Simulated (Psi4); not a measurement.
# F3Ga (SMILES [F][Ga]([F])[F]) at M06-2X/aug-cc-pVDZ

What is the energy change on altering one bond length of F3Ga at M06-2X/aug-cc-pVDZ? 

The calculation is run with Psi4 1.11.

**1. The molecule**

The species is F3Ga (4 atoms), typed as a singlet with charge 0. SMILES: `[F][Ga]([F])[F]`. Geometry: a GFN2-xTB relaxation, a rough one for these elements and not checked as a minimum.

Bond lengths: Ga1–F2 1.732 Å, Ga1–F3 1.732 Å, Ga1–F4 1.732 Å. Angles: F2–Ga1–F3 119.9°, F2–Ga1–F4 120.1°, F3–Ga1–F4 120.1°.

**2. Energy and forces at M06-2X/aug-cc-pVDZ**

input.json reads:

```json
{
  "schema_name": "qcschema_input",
  "schema_version": 1,
  "molecule": {
    "schema_name": "qcschema_molecule",
    "schema_version": 2,
    "symbols": ["Ga", "F", "F", "F"],
    "geometry": [-0.00103935, -0.00147399, -0.00020787, 3.27241983, -0.0496998, 0.024831, -1.58882503, 2.86129102, -0.03250329, -1.68255545, -2.81011723, 0.00788016],
    "molecular_charge": 0,
    "molecular_multiplicity": 1,
    "fix_symmetry": "c1"
  },
  "driver": "gradient",
  "model": {
    "method": "m06-2x",
    "basis": "aug-cc-pVDZ"
  },
  "keywords": {
    "puream": true,
    "e_convergence": 1e-09,
    "d_convergence": 1e-08,
    "scf_type": "pk",
    "dft_radial_points": 99,
    "dft_spherical_points": 590,
    "scf_properties": ["WIBERG_LOWDIN_INDICES", "QUADRUPOLE", "MULLIKEN_CHARGES"]
  }
}
```

The run is started by

```
$ psi4 --qcschema input.json -n 1 --memory 1600MB
```

stdout, shortened:

```text
[...]
  Running in c1 symmetry.
[...]
  Nuclear repulsion =  298.526207135056723
[...]
  Multiplicity = 1
[...]
  Nalpha       = 29
  Nbeta        = 29
[...]
    Number of basis functions: 105
[...]
   @RKS iter   1: -2223.93822082569841   -3.95179e+00   1.02482e-02 DIIS/ADIIS
[...]
   @RKS iter  10: -2224.42201623340998   -8.00355e-11   8.83535e-09 DIIS
[...]
    Orbital Energies [Eh]
    ---------------------
    Doubly Occupied:
       1A   -374.873157     2A    -46.747830     3A    -41.507639
       4A    -41.502750     5A    -41.502742     6A    -25.268918
       7A    -25.268674     8A    -25.268649     9A     -5.873024
      10A     -4.151538    11A     -4.141016    12A     -4.141002
      13A     -1.330664    14A     -1.323492    15A     -1.323371
      16A     -1.107347    17A     -1.107339    18A     -1.103676
      19A     -1.092259    20A     -1.092218    21A     -0.619933
      22A     -0.559510    23A     -0.559383    24A     -0.539246
      25A     -0.515777    26A     -0.515625    27A     -0.513016
      28A     -0.513008    29A     -0.510644
[...]
  @RKS Final Energy: -2224.42201623340998
   => Energetics <=
    Nuclear Repulsion Energy =            298.5262071350567226
    One-Electron Energy =               -3696.3604864922422166
    Two-Electron Energy =                1223.8792236445574417
    DFT Exchange-Correlation Energy =     -50.4669605207818961
    Empirical Dispersion Energy =           0.0000000000000000
    VV10 Nonlocal Energy =                  0.0000000000000000
    Total Energy =                      -2224.4220162334099768
[...]
 Multipole Moments:
 ------------------------------------------------------------------------------------
     Multipole            Electronic (a.u.)      Nuclear  (a.u.)        Total (a.u.)
 ------------------------------------------------------------------------------------
 L = 1.  Multiply by 2.5417464519 to convert [e a0] to [Debye]
 Dipole X            :         -0.0034174            0.0010360           -0.0023814
 Dipole Y            :         -0.0049483            0.0014693           -0.0034790
 Dipole Z            :         -0.0006134            0.0002072           -0.0004062
 Magnitude           :                                                    0.0042355
 L = 2.  Multiply by 1.3450342976 to convert [e a0^2] to [Debye ang]
 Quadrupole XX       :       -171.1457941          144.5768288          -26.5689653
 Quadrupole XY       :         -0.1816137            0.1750727           -0.0065410
[...]
  Mulliken Charges: (a.u.)
   Center  Symbol    Alpha    Beta     Spin     Total
       1    GA    14.56184 14.56184  0.00000  1.87632
       2     F     4.81273  4.81273  0.00000 -0.62546
       3     F     4.81274  4.81274  0.00000 -0.62548
       4     F     4.81269  4.81269  0.00000 -0.62539
   Total alpha = 29.00000, Total beta = 29.00000, Total charge = -0.00000
  Wiberg Bond Indices using Orthogonal Lowdin Orbitals:
[...]
  -Total Gradient:
     Atom            X                  Y                   Z
    ------   -----------------  -----------------  -----------------
       1       -0.000122077897    -0.000135034020    -0.000013426339
       2       -0.000915301530    -0.000020092091    -0.000002040029
       3        0.000577961577    -0.000710516215     0.000014186270
       4        0.000641721411     0.000840920216     0.000002740006
[...]
```

The result, in JSON:

```text
{
 "driver": "gradient",
 "model": {
  "method": "m06-2x",
  "basis": "aug-cc-pVDZ"
 },
 "success": true,
 "return_result": [-0.00012207789700936588, -0.00013503402001702175, -1.3426339270492439e-05, -0.0009153015302950582, -2.0092090633404085e-05, -2.040029054546828e-06, 0.0005779615766121973, -0.0007105162145711191, 1.4186270199627175e-05, 0.0006417214114426938, 0.0008409202163228852, 2.740005843010826e-06],
 "properties": {
  "calcinfo_nbasis": 105,
  "calcinfo_nmo": 105,
  "calcinfo_nalpha": 29,
  "calcinfo_nbeta": 29,
  "calcinfo_natom": 4,
  "nuclear_repulsion_energy": 298.5262071350567,
  "return_energy": -2224.42201623341,
  "return_gradient": [-0.00012207789700936588, -0.00013503402001702175, -1.3426339270492439e-05, -0.0009153015302950582, -2.0092090633404085e-05, -2.040029054546828e-06, 0.0005779615766121973, -0.0007105162145711191, 1.4186270199627175e-05, 0.0006417214114426938, 0.0008409202163228852, 2.740005843010826e-06],
  "scf_one_electron_energy": -3696.360486492242,
  "scf_two_electron_energy": 1223.8792236445574,
  "scf_xc_energy": -50.466960520781896,
  "scf_dipole_moment": [-0.0023813786063403564, -0.0034790307722747382, -0.00040624039713365624],
  "scf_total_energy": -2224.42201623341,
  "scf_total_gradient": [-0.00012207789700936588, -0.00013503402001702175, -1.3426339270492439e-05, -0.0009153015302950582, -2.0092090633404085e-05, -2.040029054546828e-06, 0.0005779615766121973, -0.0007105162145711191, 1.4186270199627175e-05, 0.0006417214114426938, 0.0008409202163228852, 2.740005843010826e-06],
  "scf_iterations": 10
 }
}
```

Wall time 2.4 min (1 thread of Intel Xeon Platinum 8259CL at 2.50GHz (Skylake/Cascade Lake), shared host); peak memory 0.84 GiB.

**3. The distorted shape**

f3ga.in reads:

```
memory 1.6 GB

molecule {
  0 1
  Ga     1.26916841    -2.29165008     0.02562847
  F      4.54262759    -2.33987590     0.05066734
  F     -1.58882503     2.86129102    -0.03250329
  F     -0.41234769    -5.10029333     0.03371649
  units bohr
  symmetry c1
}

set basis aug-cc-pVDZ
set puream true
set e_convergence 1e-09
set d_convergence 1e-08
set scf_type pk
set dft_radial_points 99
set dft_spherical_points 590

energy_value, wavefunction = gradient("m06-2x", return_wfn=True)
oeprop(wavefunction, "WIBERG_LOWDIN_INDICES", "DIPOLE", "MULLIKEN_CHARGES")
```

The run is started by

```
$ psi4 -n 1 f3ga.in f3ga.out
```

f3ga.out, shortened:

```text
[...]
  Running in c1 symmetry.
[...]
  Nuclear repulsion =  252.213076237094981
[...]
  Multiplicity = 1
[...]
  Nalpha       = 29
  Nbeta        = 29
[...]
    Number of basis functions: 105
[...]
   @RKS iter   1: -2223.68399470441091   -4.25218e+00   1.08672e-02 ADIIS/DIIS
[...]
   @RKS iter  14: -2224.23602476297310   -9.09495e-12   2.56882e-09 DIIS
[...]
  @RKS Final Energy: -2224.23602476297310
   => Energetics <=
    Nuclear Repulsion Energy =            252.2130762370949810
    One-Electron Energy =               -3601.4761630691937171
    Two-Electron Energy =                1175.4038789357023234
    DFT Exchange-Correlation Energy =     -50.3768168665759646
    Empirical Dispersion Energy =           0.0000000000000000
    VV10 Nonlocal Energy =                  0.0000000000000000
    Total Energy =                      -2224.2360247629726473
[...]
  -Total Gradient:
     Atom            X                  Y                   Z
    ------   -----------------  -----------------  -----------------
       1        0.015773558707    -0.028771813586     0.000313383691
       2        0.007282863714    -0.005614172810     0.000098932344
       3       -0.024238961998     0.043738882567    -0.000492043014
       4        0.001041368154    -0.009092672715     0.000077612501
[...]
 Multipole Moments:
 ------------------------------------------------------------------------------------
     Multipole            Electronic (a.u.)      Nuclear  (a.u.)        Total (a.u.)
 ------------------------------------------------------------------------------------
 L = 1.  Multiply by 2.5417464519 to convert [e a0] to [Debye]
 Dipole X            :          1.2442062           -0.3155018            0.9287044
 Dipole Y            :         -2.2522148            0.5721849           -1.6800299
 Dipole Z            :          0.0248248           -0.0062313            0.0185936
 Magnitude           :                                                    1.9197234
[...]
  Mulliken Charges: (a.u.)
   Center  Symbol    Alpha    Beta     Spin     Total
       1    GA    14.69337 14.69337  0.00000  1.61325
       2     F     4.76445  4.76445  0.00000 -0.52891
       3     F     4.77769  4.77769  0.00000 -0.55538
       4     F     4.76448  4.76448  0.00000 -0.52896
   Total alpha = 29.00000, Total beta = 29.00000, Total charge =  0.00000
  Wiberg Bond Indices using Orthogonal Lowdin Orbitals:
[...]
```

Run time: 2.4 min. Hardware: 1 thread of Intel Xeon Platinum 8259CL at 2.50GHz (Skylake/Cascade Lake), shared host; peak memory 0.84 GiB.

**4. Summary of results**

At M06-2X/aug-cc-pVDZ:

| quantity | value |
| --- | --- |
| first shape: total energy | -2224.42202 Eh |
| first shape: dipole moment | 0.01 D |
| first shape: HOMO energy | -13.90 eV |
| first shape: LUMO energy | -1.86 eV |
| first shape: HOMO–LUMO gap | 12.04 eV |
| first shape: largest force on an atom | 0.054 eV/Å |
| distorted shape: total energy | -2224.23602 Eh |
| distorted shape: dipole moment | 4.88 D |
| distorted shape: HOMO energy | -10.28 eV |
| distorted shape: LUMO energy | -5.60 eV |
| distorted shape: HOMO–LUMO gap | 4.68 eV |
| distorted shape: largest force on an atom | 2.572 eV/Å |
| energy change with the Ga1–F3 bond stretched from 1.732 to 3.118 Å | 5.061 eV |

What this shows: One bond (distorted shape) is far stretched, which a spin-restricted single reference describes badly; a broken-symmetry solution may lie lower. With the Ga1–F3 bond stretched from 1.732 to 3.118 Å the energy rises by 5.06 eV (117 kcal/mol). The first shape isn't relaxed at this level, so the change isn't measured from a minimum. A restricted reference can't describe the breaking bond well at this length. Mulliken charges (distorted shape) run from -0.56 on F3 to +1.61 on Ga1; in a basis this large or diffuse they mean little.
